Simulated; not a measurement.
# HfCrN: from a guess to a relaxed structure

Aim: relax a trial structure of HfCrN and see where it ends.

Program: an electronic-structure code. Level of theory: DFT PBE, scalar-relativistic, plane waves, PAW. These are calculated values, not measurements.

## Step 1: The system as given

The structure is tetragonal, space group P4_2/mmc (No. 131). Conventional cell: a = 4.322 Å, b = 4.322 Å, c = 5.216 Å, α = 90.00°, β = 90.00°, γ = 90.00°. Hf (site symmetry mmm) is surrounded by 2 Cr at 2.16 Å and 4 N at 2.52 Å. Cr (site symmetry mmm) is surrounded by 2 Hf at 2.16 Å. Around N (site symmetry -4m2) lie 4 Hf at 2.52 Å.

As a file:

```xyz
6
Lattice="4.3224 0.0000 0.0000 0.0000 4.3224 0.0000 0.0000 0.0000 5.2157" Properties=species:S:1:pos:R:3 pbc="T T T"
Hf    2.1612    0.0000    0.0000
Hf    0.0000    2.1612    2.6079
Cr    0.0000    0.0000    0.0000
Cr    0.0000    0.0000    2.6079
N     2.1612    2.1612    3.9118
N     2.1612    2.1612    1.3039
```

Recipe of the guess: random cell by space group and Wyckoff sites (P4_2/mmc, No. 131). The dimensions are guesses.

## Step 2: Probe: one point on a coarse mesh

File input.yaml:

```yaml
crystal:
  lattice:
    - [4.32242542, 0.0, 0.0]
    - [0.0, 4.32242542, 0.0]
    - [0.0, 0.0, 5.21573284]
  atoms:
    - { symbol: Hf, position: [0.5, 0.0, 0.0] }
    - { symbol: Hf, position: [0.0, 0.5, 0.5] }
    - { symbol: Cr, position: [0.0, 0.0, 0.0], spin: 3.0 }
    - { symbol: Cr, position: [0.0, 0.0, 0.5], spin: 3.0 }
    - { symbol: "N", position: [0.5, 0.5, 0.75] }
    - { symbol: "N", position: [0.5, 0.5, 0.25] }
basis:
  ecutwfc: 420
kpoints:
  mp_grid: { grid: [4, 4, 4] }
hamiltonian:
  xc: pbe
scf:
  occupations: { method: gaussian, width: 0.1 }
  lower_state_search: "off"
output:
  forces: true
  stress: true
  eigenvalues: true
  populations: true
magnetization:
  spin_polarized: true
```

On the command line:

```bash
$ dft run input.yaml --threads 1 --pin off --max-ram 2560MiB --backend cpu --events-out ev --progress --plain --runs-dir out
```

What it wrote, cut to the lines that bear on the results:

```text
[...]
SCF converged after 17 iterations
Magnetization: 3.6899 μB (46.8449 up, 43.1551 down)
Absolute magnetization: 3.8822 μB (∫|ρ↑−ρ↓|, with the PAW one-centre terms)
Spin contamination: 0.0701 ħ² per cell (⟨S²⟩ above its minimum at these occupations)
Per-site moments (μB) at R_I (Å): [(-0.025102754918754713, 0.8915002428750001), (-0.02510275491875454, 0.8915002428750001), (1.245850600689376, 0.8915002428750001), (1.2458506006893748, 0.8915002428750001), (0.19206147843535867, 1.041191363090335), (0.19206147843535862, 1.041191363090335)]
Free energy (F): -38956.573962 eV
[...]
E sigma→0 (E₀):  -38956.562238 eV
Entropy (-TS):   -0.023448 eV (-3.908 meV/atom)
Fermi energy:    14.007562 eV
[...]
--- Forces (eV/Å), atoms counted from 1 ---
  atom   1  Hf    -0.00000000     0.00000000     0.00000000
  atom   2  Hf     0.00000000     0.00000000     0.00000000
  atom   3  Cr     0.00000000     0.00000000     0.00000000
  atom   4  Cr    -0.00000000     0.00000000     0.00000000
  atom   5  N      0.00000000     0.00000000     0.00000000
  atom   6  N      0.00000000     0.00000000     0.00000000
[...]
--- Stress (GPa, compression-positive) ---
        6.550443       0.000000       0.000000
        0.000000       6.550443       0.000000
        0.000000       0.000000     -19.373894
  P = ⅓ Tr σ = -2.0910 GPa (-20.910 kbar)
--- Band table (eV; the first three rows and the last of 36) ---
[...]
--- Löwdin populations: 6 sites ---
  site symbol       q [e]    m [muB]
     0     Hf     25.3733    -0.0185
     1     Hf     25.3733    -0.0185
     2     Cr     13.8551     1.6321
     3     Cr     13.8551     1.6321
     4      N      5.6501     0.2175
     5      N      5.6501     0.2175
  spilling = 0.002700 (of n_electrons = 90.000000)
```

It took 30 s on 1 thread of AMD EPYC (Zen 3), shared host; peak memory 0.5 GiB.

Site by site:

| atom | moment in the atom's sphere (μB) | Löwdin electrons |
| --- | --- | --- |
| Hf1 | -0.03 | 25.37 |
| Hf2 | -0.03 | 25.37 |
| Cr3 | 1.25 | 13.86 |
| Cr4 | 1.25 | 13.86 |
| N5 | 0.19 | 5.65 |
| N6 | 0.19 | 5.65 |

The Löwdin counts miss 0.24 of the 90 electrons, which the atomic orbitals do not span, so they are no charges.

The probe gives pressure -2.1 GPa, largest force 0.00 eV/Å, gap on this mesh none (metal). A guess like this is first relaxed loosely on the coarse mesh.

## Step 3: Rough relaxation on the coarse mesh

Edit input.yaml of step 2 so:

```diff
@@ -28 +28,6 @@
   spin_polarized: true
+relax:
+  adjacent_minimum: "off"
+  f_tol: 0.04
+  max_steps: 70
+  cell: { stress_tol: 0.4 }
```

On the command line:

```bash
$ dft run input.yaml --threads 1 --pin off --max-ram 2560MiB --backend cpu --events-out ev --progress --plain --runs-dir out
```

What it wrote:

```text
Warning: RAYON_NUM_THREADS=1 ignored (pool sized by the plan → 1); use --threads N
Engine: dft, x86_64-unknown-linux-gnu
Pseudopotentials: kind: paw
Pseudopotential: Hf, paw, valence charge 26, recommended cutoff 420 eV (normal), Hf.paw
Pseudopotential: Cr, paw, valence charge 14, recommended cutoff 420 eV (normal), Cr.paw
Pseudopotential: N, paw, valence charge 5, recommended cutoff 420 eV (normal), N.paw
Functional definition: PBE
  parameter kappa = 0.804
  parameter beta = 0.06672455060314922
  exchange = pbe_x(kappa = kappa, mu = beta*pi^2/3)
  correlation = pbe_c(beta = beta)
Crystal: 6 atoms, lattice volume = 97.447 Å³
Basis set: ecut = 420 eV, 1921 PW (Γ), exchange–correlation on 60×60×72 points (8 copies of the dense FFT grid, shifted against one another)
Bands: 58, of which v1, the nominal top of the filled ones, is band 45 counted from 1 (44 counted from 0)
Symmetry: 16 space group operations
Space group: P42/mmc (ITA 131), of the structure as read, at distance tolerance 4.6e-5 Å
Magnetic group: BNS 131.435 (UNI 1095), of the structure as read, at distance tolerance 4.6e-5 Å
k-points: 18 of 64
Non-local potential: Hf, projectors of the file, l = 0: 3, l = 1: 2, l = 2: 2, l = 3: 3
Non-local potential: Cr, projectors of the file, l = 0: 3, l = 1: 2, l = 2: 3, l = 3: 1
Non-local potential: N, projectors of the file, l = 0: 2, l = 1: 2, l = 2: 1
PAW form: soft (Blöchl's): semilocal exchange-correlation on the pseudo side does not see the compensation charge
PAW one-centre angular grid: Hf, 590 points (default); XC on 64 Gauss nodes
PAW one-centre angular grid: Cr, 590 points (default); XC on 64 Gauss nodes
PAW one-centre angular grid: N, 110 points (default); XC on 64 Gauss nodes
Initial density: superposition of atomic densities (chi_scale 0.1, normalization cell, long waves kept (reshape's long-wave potential 0.01 eV rms))
Starting moments: Σ|m| = 6 μB on 2 of 6 sites
Initial wavefunctions: pseudopotential atomic-orbital guess
Functional: x = pbe(κ = 0.804, μ = 0.2195149727645171), c = pbe(β = 0.06672455060314922)
SCF iter   1: F=—  HF=-38964.308359 eV  |F-HF|=—  |Δ(HF+E_count)|=         —  Δρ=1.61e-1 (↑1.61e-1 ↓7.88e-2)  dr2=6.08e1  dr2_m=3.72e0  M=2.811 μB ∫|m|=3.169 μB  β_m=0.30  ethr=3.10e-3  ⟨swp⟩=5.0  Hψ=6659  notcnv=0
preconditioner: auto → Kerker (q_TF=auto, 2.692 Å⁻¹)  [metal: Δε(μ)=0.030 eV  Ē_g=11.901 eV  σ=0.100 eV  W_gap=0.17  n_scr=28 (ndim 8)  ℏωp=28.6 eV  f_vac=0.000  D(μ)=6.86/eV (n_scr^D=80)]
spin=Collinear: Kerker preconditioning applied to the charge; magnetization (m = ρ↑ − ρ↓) channel mixes plain (no charge-response kernel on spin).
SCF iter   2: F=—  HF=-38958.015290 eV  |F-HF|=—  |Δ(HF+E_count)|=    6.29e0  Δρ=6.22e-2 (↑4.35e-2 ↓6.22e-2)  dr2=1.63e1  dr2_m=2.47e-1  M=4.747 μB ∫|m|=5.221 μB  β_m=0.30  ethr=3.10e-3  ⟨swp⟩=3.1  Hψ=4625  notcnv=0  defer=180
SCF iter   3: F=—  HF=-38956.920872 eV  |F-HF|=—  |Δ(HF+E_count)|=    1.09e0  Δρ=4.66e-2 (↑4.66e-2 ↓3.19e-2)  dr2=2.96e0  dr2_m=8.46e-1  M=4.193 μB ∫|m|=4.603 μB  β_m=0.30  ethr=3.10e-3  ⟨swp⟩=3.0  Hψ=4146  notcnv=0  defer=183
SCF iter   4: F=—  HF=-38956.490094 eV  |F-HF|=—  |Δ(HF+E_count)|=   4.31e-1  Δρ=2.94e-2 (↑2.36e-2 ↓2.94e-2)  dr2=9.60e-1  dr2_m=4.77e-1  M=4.483 μB ∫|m|=4.893 μB  β_m=0.30  ethr=3.10e-3  ⟨swp⟩=2.1  Hψ=2648  notcnv=0  defer=186
SCF iter   5: F=—  HF=-38956.391264 eV  |F-HF|=—  |Δ(HF+E_count)|=   9.88e-2  Δρ=1.98e-2 (↑1.58e-2 ↓1.98e-2)  dr2=2.89e-1  dr2_m=2.30e-1  M=4.638 μB ∫|m|=4.931 μB  β_m=0.30  ethr=1.07e-3  ⟨swp⟩=2.9  Hψ=4055  notcnv=0  defer=188
Mixer restart at iter 5: flushing history
spin-set hold released at iteration 5 (the charge has settled, or the pull on large starting moments outlasts its swing): the magnetisation degrees of freedom join the quasi-Newton model from the next iteration; the mixer history was flushed
SCF iter   6: F=—  HF=-38956.412347 eV  |F-HF|=—  |Δ(HF+E_count)|=   2.11e-2  Δρ=1.80e-2 (↑1.80e-2 ↓1.53e-2)  dr2=8.69e-2  dr2_m=2.25e-1  M=4.443 μB ∫|m|=4.745 μB  β_m=0.65  ethr=3.21e-4  ⟨swp⟩=1.4  Hψ=2344  notcnv=0  defer=188
SCF iter   7: F=—  HF=-38956.503924 eV  |F-HF|=—  |Δ(HF+E_count)|=   9.16e-2  Δρ=1.54e-2 (↑5.36e-3 ↓1.54e-2)  dr2=2.99e-1  dr2_m=7.77e-2  M=4.191 μB ∫|m|=4.517 μB  β_m=0.82  ethr=9.66e-5  ⟨swp⟩=2.5  Hψ=3689  notcnv=0  defer=188
SCF iter   8: F=—  HF=-38956.642637 eV  |F-HF|=—  |Δ(HF+E_count)|=   1.39e-1  Δρ=2.41e-2 (↑2.41e-2 ↓1.13e-2)  dr2=1.59e0  dr2_m=7.90e-2  M=3.625 μB ∫|m|=3.890 μB  β_m=0.68  ethr=9.66e-5  ⟨swp⟩=2.1  Hψ=3669  notcnv=0  defer=189  recentre
SCF iter   9: F=—  HF=-38956.557942 eV  |F-HF|=—  |Δ(HF+E_count)|=   8.47e-2  Δρ=8.81e-3 (↑8.81e-3 ↓7.30e-3)  dr2=9.21e-2  dr2_m=4.08e-2  M=3.881 μB ∫|m|=4.146 μB  β_m=0.62  ethr=9.66e-5  ⟨swp⟩=2.0  Hψ=3476  notcnv=0  defer=193
SCF iter  10: F=—  HF=-38956.569405 eV  |F-HF|=—  |Δ(HF+E_count)|=   1.15e-2  Δρ=3.06e-3 (↑1.14e-3 ↓3.06e-3)  dr2=1.08e-2  dr2_m=3.28e-3  M=3.693 μB ∫|m|=3.906 μB  β_m=0.72  ethr=9.66e-5  ⟨swp⟩=2.0  Hψ=3586  notcnv=0  defer=191
SCF iter  11: F=—  HF=-38956.572763 eV  |F-HF|=—  |Δ(HF+E_count)|=   3.36e-3  Δρ=1.34e-3 (↑9.41e-4 ↓1.34e-3)  dr2=1.80e-3  dr2_m=8.41e-4  M=3.653 μB ∫|m|=3.841 μB  β_m=0.77  ethr=1.20e-5  ⟨swp⟩=2.0  Hψ=2885  notcnv=0  defer=191
SCF iter  12: F=—  HF=-38956.573487 eV  |F-HF|=—  |Δ(HF+E_count)|=   7.24e-4  Δρ=8.76e-4 (↑8.76e-4 ↓6.10e-4)  dr2=2.36e-4  dr2_m=4.66e-4  M=3.661 μB ∫|m|=3.841 μB  β_m=0.89  ethr=2.00e-6  ⟨swp⟩=2.0  Hψ=3444  notcnv=0  defer=191
SCF iter  13: F=—  HF=-38956.574001 eV  |F-HF|=—  |Δ(HF+E_count)|=   5.14e-4  Δρ=7.13e-4 (↑7.13e-4 ↓2.53e-4)  dr2=6.29e-4  dr2_m=1.60e-4  M=3.681 μB ∫|m|=3.862 μB  β_m=0.94  ethr=2.62e-7  ⟨swp⟩=2.2  Hψ=3079  notcnv=0  defer=191
SCF iter  14: F=—  HF=-38956.574108 eV  |F-HF|=—  |Δ(HF+E_count)|=   1.07e-4  Δρ=1.82e-4 (↑1.04e-4 ↓1.82e-4)  dr2=6.66e-5  dr2_m=6.45e-6  M=3.692 μB ∫|m|=3.873 μB  β_m=0.91  ethr=2.62e-7  ⟨swp⟩=2.2  Hψ=3260  notcnv=0  defer=191
SCF iter  15: F=—  HF=-38956.573961 eV  |F-HF|=—  |Δ(HF+E_count)|=   1.47e-4  Δρ=5.07e-5 (↑3.45e-5 ↓5.07e-5)  dr2=7.83e-6  dr2_m=5.73e-7  M=3.690 μB ∫|m|=3.872 μB  β_m=0.95  ethr=7.40e-8  ⟨swp⟩=2.1  Hψ=3155  notcnv=0  defer=187
SCF iter  16: F=—  HF=-38956.573962 eV  |F-HF|=—  |Δ(HF+E_count)|=   1.19e-6  Δρ=1.63e-5 (↑1.63e-5 ↓9.02e-6)  dr2=7.65e-7  dr2_m=5.59e-8  M=3.690 μB ∫|m|=3.873 μB  β_m=0.98  ethr=8.70e-9  ⟨swp⟩=2.0  Hψ=2734  notcnv=0  defer=187
iter 17 did not close the SCF: its close was put off until two iterations running show no level that it waits for move by more than its bar (scf_convergence_deferred on its scf_iter line)
SCF iter  17: F=-38956.573962 eV  HF=-38956.573962 eV  |F-HF|=1.03e-8  |Δ(HF+E_count)|=   6.18e-8  Δρ=4.27e-6 (↑4.27e-6 ↓3.69e-6)  dr2=4.02e-8  dr2_m=5.96e-9  M=3.690 μB ∫|m|=3.873 μB  β_m=0.99  ethr=1.11e-10  ⟨swp⟩=9.3  Hψ=9544  notcnv=0
iter 18 did not close the SCF: its close was put off until two iterations running show no level that it waits for move by more than its bar (scf_convergence_deferred on its scf_iter line)
SCF iter  18: F=-38956.573962 eV  HF=-38956.573962 eV  |F-HF|=3.29e-8  |Δ(HF+E_count)|=   8.11e-9  Δρ=2.63e-6 (↑2.63e-6 ↓2.21e-6)  dr2=3.95e-8  dr2_m=9.23e-11  M=3.690 μB ∫|m|=3.873 μB  β_m=0.96  ethr=4.46e-11  ⟨swp⟩=2.2  Hψ=6232  notcnv=0
SCF iter  19: F=-38956.573962 eV  HF=-38956.573962 eV  |F-HF|=1.65e-9  |Δ(HF+E_count)|=  5.97e-10  Δρ=8.30e-7 (↑8.30e-7 ↓5.48e-7)  dr2=2.65e-9  dr2_m=4.65e-11  M=3.690 μB ∫|m|=3.873 μB  ethr=4.38e-11  ⟨swp⟩=2.0  Hψ=5211  notcnv=0
SCF 1 converged in 19 iterations: F = -38956.573962 eV  dr2 = 2.65e-9
relax step   1: F+E_penalty+E_count = -38956.57396183 eV  Δ(F+E_penalty+E_count) = +0.000e0 eV  max|allowed force component| = 4.626e-18 eV/Å  Δτ_max = 0.0000 Å  P = -2.091 GPa  Ω = 97.447 Å³  (19 SCF iters, dr2 threshold 1.00e-7 eV, accepted)
[... from here on, the SCF cycles and remarks between the steps are left out ...]
relax step   2: F+E_penalty+E_count = -38957.23992082 eV  Δ(F+E_penalty+E_count) = -6.660e-1 eV  max|allowed force component| = 8.327e-17 eV/Å  Δτ_max = 0.0000 Å  P = -1.442 GPa  Ω = 94.830 Å³  energy of the carried Pulay correction = +3.305e-3 eV  (12 SCF iters, dr2 threshold 6.00e-7 eV, accepted)
relax step   3: F+E_penalty+E_count = -38957.83954582 eV  Δ(F+E_penalty+E_count) = -5.996e-1 eV  max|allowed force component| = 2.776e-17 eV/Å  Δτ_max = 0.0000 Å  P = -1.023 GPa  Ω = 92.960 Å³  energy of the carried Pulay correction = +5.394e-3 eV  (10 SCF iters, dr2 threshold 6.00e-7 eV, accepted)
relax step   4: F+E_penalty+E_count = -38958.16680864 eV  Δ(F+E_penalty+E_count) = -3.273e-1 eV  max|allowed force component| = 4.694e-29 eV/Å  Δτ_max = 0.0000 Å  P = +2.053 GPa  Ω = 90.422 Å³  energy of the carried Pulay correction = +8.791e-3 eV  (11 SCF iters, dr2 threshold 6.00e-7 eV, accepted)
relax step   5: F+E_penalty+E_count = -38958.23970032 eV  Δ(F+E_penalty+E_count) = -7.289e-2 eV  max|allowed force component| = 4.163e-17 eV/Å  Δτ_max = 0.0000 Å  P = +0.782 GPa  Ω = 90.965 Å³  energy of the carried Pulay correction = +7.226e-3 eV  (13 SCF iters, dr2 threshold 6.00e-7 eV, accepted)
relax step   6: F+E_penalty+E_count = -38958.25371783 eV  Δ(F+E_penalty+E_count) = -1.402e-2 eV  max|allowed force component| = 9.252e-18 eV/Å  Δτ_max = 0.0000 Å  P = +0.030 GPa  Ω = 91.242 Å³  energy of the carried Pulay correction = +6.384e-3 eV  (12 SCF iters, dr2 threshold 6.00e-7 eV, accepted)
relax step   7: F+E_penalty+E_count = -38958.27425381 eV  Δ(F+E_penalty+E_count) = -2.054e-2 eV  max|allowed force component| = 1.039e-29 eV/Å  Δτ_max = 0.0000 Å  P = +0.310 GPa  Ω = 91.242 Å³  stress off target by 6.78e-1 GPa  SCF on the basis re-selected at this cell (its energy is not comparable with the rows above)  (8 SCF iters)
relax step   8: F+E_penalty+E_count = -38958.27970872 eV  Δ(F+E_penalty+E_count) = -5.455e-3 eV  max|allowed force component| = 2.776e-17 eV/Å  Δτ_max = 0.0000 Å  P = +0.289 GPa  Ω = 91.113 Å³  energy of the carried Pulay correction = -1.071e-4 eV  (9 SCF iters, dr2 threshold 6.00e-7 eV, accepted)
relax step   9: F+E_penalty+E_count = -38958.26774586 eV  Δ(F+E_penalty+E_count) = +1.196e-2 eV  max|allowed force component| = 5.551e-17 eV/Å  Δτ_max = 0.0000 Å  P = -0.233 GPa  Ω = 91.222 Å³  energy of the carried Pulay correction = -7.847e-4 eV  (12 SCF iters, dr2 threshold 6.00e-7 eV, rejected (line search))
relax step  10: F+E_penalty+E_count = -38958.28034533 eV  Δ(F+E_penalty+E_count) = -6.366e-4 eV  max|allowed force component| = 3.103e-29 eV/Å  Δτ_max = 0.0000 Å  P = -0.190 GPa  Ω = 91.445 Å³  energy of the carried Pulay correction = -7.335e-4 eV  (11 SCF iters, accepted)
relax step  11: F+E_penalty+E_count = -38958.28094123 eV  Δ(F+E_penalty+E_count) = -5.959e-4 eV  max|allowed force component| = 3.405e-29 eV/Å  Δτ_max = 0.0000 Å  P = +0.090 GPa  Ω = 91.204 Å³  energy of the carried Pulay correction = -4.473e-4 eV  (8 SCF iters, dr2 threshold 5.21e-7 eV, accepted)
relax step  12: F+E_penalty+E_count = -38958.28202099 eV  Δ(F+E_penalty+E_count) = -1.080e-3 eV  max|allowed force component| = 2.313e-17 eV/Å  Δτ_max = 0.0000 Å  P = +0.096 GPa  Ω = 91.204 Å³  stress off target by 2.38e-1 GPa  SCF on the basis re-selected at this cell (its energy is not comparable with the rows above)  (4 SCF iters)
basis re-selected at this cell: Δ(F+E_penalty+E_count) = -1.080e-3 eV, ΔP = +0.006 GPa vs the last step (what re-selecting the basis moved, of the pressure what is left beyond the Pulay correction that the steps carried, after the strain that the cell walked since its last selection, with what the two solves' SCF thresholds leave and, on support functions, any second-order correction that the steps lacked; it is no measure of the basis error at this ecutwfc). This SCF's stress stands 2.38e-1 GPa from its target on what of the cell is left free (relax.cell.stress_tol is 4.00e-1 GPa) and its largest allowed force component is 2.31e-17 eV/Å (relax.f_tol is 4.00e-2 eV/Å): within both
SCF converged after 4 iterations
Magnetization: 4.3425 μB (47.1712 up, 42.8288 down)
Absolute magnetization: 4.3685 μB (∫|ρ↑−ρ↓|, with the PAW one-centre terms)
Spin contamination: 0.0527 ħ² per cell (⟨S²⟩ above its minimum at these occupations)
Per-site moments (μB) at R_I (Å): [(0.03436438968940513, 0.9619250948055343), (0.034364389689404314, 0.9619250948055343), (1.2206202752327808, 0.864790656540491), (1.220620275232782, 0.864790656540491), (0.3858765032746806, 0.8647906565404905), (0.3858765032746807, 0.8647906565404905)]
Free energy (F): -38958.282021 eV
Harris-Foulkes:  -38958.282021 eV  (|F-HF|=9.76e-9)
Internal energy: -38958.259880 eV  (E = F + TS)
E sigma→0 (E₀):  -38958.270950 eV
Entropy (-TS):   -0.022141 eV (-3.690 meV/atom)
Fermi energy:    15.210925 eV
--- Per-component energies (eV) ---
  E_band       = -474.395069
  E_kinetic    = 1787.302454
  E_local      = -15166.522520  (includes V_loc(G=0)·N_el)
  E_nonlocal   = -2223.528493
  E_hartree    = 6924.819817
  E_xc         = -994.256210
  E_vxc        = -1034.447048  (∫ρ·V_xc dr)
  E_paw        = -16508.033849  (= ΣΔE_a)
  E_vpaw       = 2313.158388  (= ΣTr[D̂ρ^β])
  E_aug_tail   = 0.000958  (compensation charges beyond the density's cutoff)
  E_ewald      = -12778.042037
  E_smearing   = -0.022141  (= −TS)
  E_closure    = -0.000000  (closes the sum)
  Σ components = -38958.282021   (vs F -38958.282021, Δ=0.00e0)
--- Forces (eV/Å), atoms counted from 1 ---
  atom   1  Hf     0.00000000     0.00000000     0.00000000
  atom   2  Hf     0.00000000     0.00000000     0.00000000
  atom   3  Cr    -0.00000000    -0.00000000     0.00000000
  atom   4  Cr    -0.00000000    -0.00000000     0.00000000
  atom   5  N      0.00000000     0.00000000     0.00000000
  atom   6  N      0.00000000     0.00000000     0.00000000
  max |Σ_I F_I| component: 6.94e-17 eV/Å
--- Stress (GPa, compression-positive) ---
        0.025649       0.000000       0.000000
        0.000000       0.025649       0.000000
        0.000000       0.000000       0.237815
  P = ⅓ Tr σ = 0.0964 GPa (0.964 kbar)
--- Band table (eV; the first three rows and the last of 36) ---
  k-point 0 ↑: bands = ["-56.5516", "-56.0882", "-46.6777", "-46.6746", "-28.9250", "-27.9888", "-27.9888", "-27.6614", "-27.6614", "-26.5600", "-15.3879", "-15.3879", "-15.3733", "-15.3296", "-15.1831", "-15.1831", "0.1818", "3.3012", "3.3087", "3.3087", "3.3097", "3.3128", "3.3472", "3.3472", "3.3617", "3.3778", "3.3878", "3.3878", "3.4092", "3.4103", "3.4103", "4.5989", "9.6490", "10.0087", "11.2062", "11.2062", "11.7481", "12.0316", "12.0316", "12.1763", "12.2114", "13.7847", "13.8723", "13.9578", "13.9578", "14.4642", "17.5314", "17.5314", "18.5316", "18.8245", "18.8972", "18.8972", "19.1485", "19.3087", "19.5181", "19.8521", "19.8521", "20.2786"]
[... 3 lines left out ...]
--- Relaxed structure (10 steps of the walk, 9 accepted, 2 SCFs on fresh bases) ---
  F+E_penalty+E_count = -38958.28202099 eV   max|allowed force component| = 2.313e-17 eV/Å   (the final SCF, on the basis selected at the relaxed cell)
  cell:  # Å, volume = 91.2035 Å³
    - [4.663879247541985, 1.3567686683511266e-34, 0.0]
    - [1.3567686683511266e-34, 4.663879247541985, 0.0]
    - [0.0, 0.0, 4.192924395347835]
  atoms:
    - { symbol: Hf, position: [0.5, 9.710743495485646e-36, 1.5385581178681464e-36] }
    - { symbol: Hf, position: [9.68014884049042e-35, 0.5, 0.5] }
    - { symbol: Cr, position: [-4.8051285254284384e-35, 3.987503367711499e-36, 1.5385581178681464e-36] }
    - { symbol: Cr, position: [4.1986744753007905e-35, -1.1673560583735113e-36, 0.5] }
    - { symbol: N, position: [0.5, 0.5, 0.7499999999999998] }
    - { symbol: N, position: [0.5, 0.5, 0.25] }
--- Löwdin populations: 6 sites ---
  site symbol       q [e]    m [muB]
     0     Hf     25.4113     0.0878
     1     Hf     25.4113     0.0878
     2     Cr     13.9440     1.6069
     3     Cr     13.9440     1.6069
     4      N      5.5264     0.4674
     5      N      5.5264     0.4674
  spilling = 0.002628 (of n_electrons = 90.000000)
```

Run time: 4.4 min. Hardware: 1 thread of AMD EPYC (Zen 3), shared host; peak memory 0.53 GiB.

Relaxation path:

| step | energy from step 1 (eV/cell) | largest force component (eV/Å) | pressure (GPa) | volume (Å³) |
| --- | --- | --- | --- | --- |
| 1 | 0.0000 | 0.0000 | -2.09 | 97.45 |
| 2 | -0.6660 | 0.0000 | -1.44 | 94.83 |
| 3 | -1.2656 | 0.0000 | -1.02 | 92.96 |
| 4 | -1.5928 | 0.0000 | 2.05 | 90.42 |
| 5 | -1.6657 | 0.0000 | 0.78 | 90.96 |
| 6 | -1.6798 | 0.0000 | 0.03 | 91.24 |
| 7 | -1.7003 | 0.0000 | 0.31 | 91.24 |
| 8 | -1.7057 | 0.0000 | 0.29 | 91.11 |
| 9 | -1.6938 | 0.0000 | -0.23 | 91.22 |
| 10 | -1.7064 | 0.0000 | -0.19 | 91.44 |
| 11 | -1.7070 | 0.0000 | 0.09 | 91.20 |
| 12 | -1.7081 | 0.0000 | 0.10 | 91.20 |

Step 1 is the start. Steps 7, 12 each repeat the geometry before them on a plane-wave basis chosen anew, so the energy can jump there without any move. Step 9 was tried and not accepted.

|  | before | after | change |
| --- | --- | --- | --- |
| a (Å) | 4.322 | 4.664 | +7.9 % |
| b (Å) | 4.322 | 4.664 | +7.9 % |
| c (Å) | 5.216 | 4.193 | -19.6 % |
| volume (Å³/atom) | 16.24 | 15.20 | -6.4 % |
| shortest distance (Å) | 2.161 | 2.096 | -3.0 % |
| space group (0.01 Å) | P4_2/mmc | P4_2/mmc | same |

The run keeps the 16 symmetry operations of the start, so it could not have lowered the symmetry.

Site by site:

```
atom  moment in the atom's sphere (μB)  Löwdin electrons
 Hf1                              0.03             25.41
 Hf2                              0.03             25.41
 Cr3                              1.22             13.94
 Cr4                              1.22             13.94
  N5                              0.39              5.53
  N6                              0.39              5.53
```

The Löwdin counts miss 0.24 of the 90 electrons, which the atomic orbitals do not span, so they are no charges.

[end of part 1 of 2]
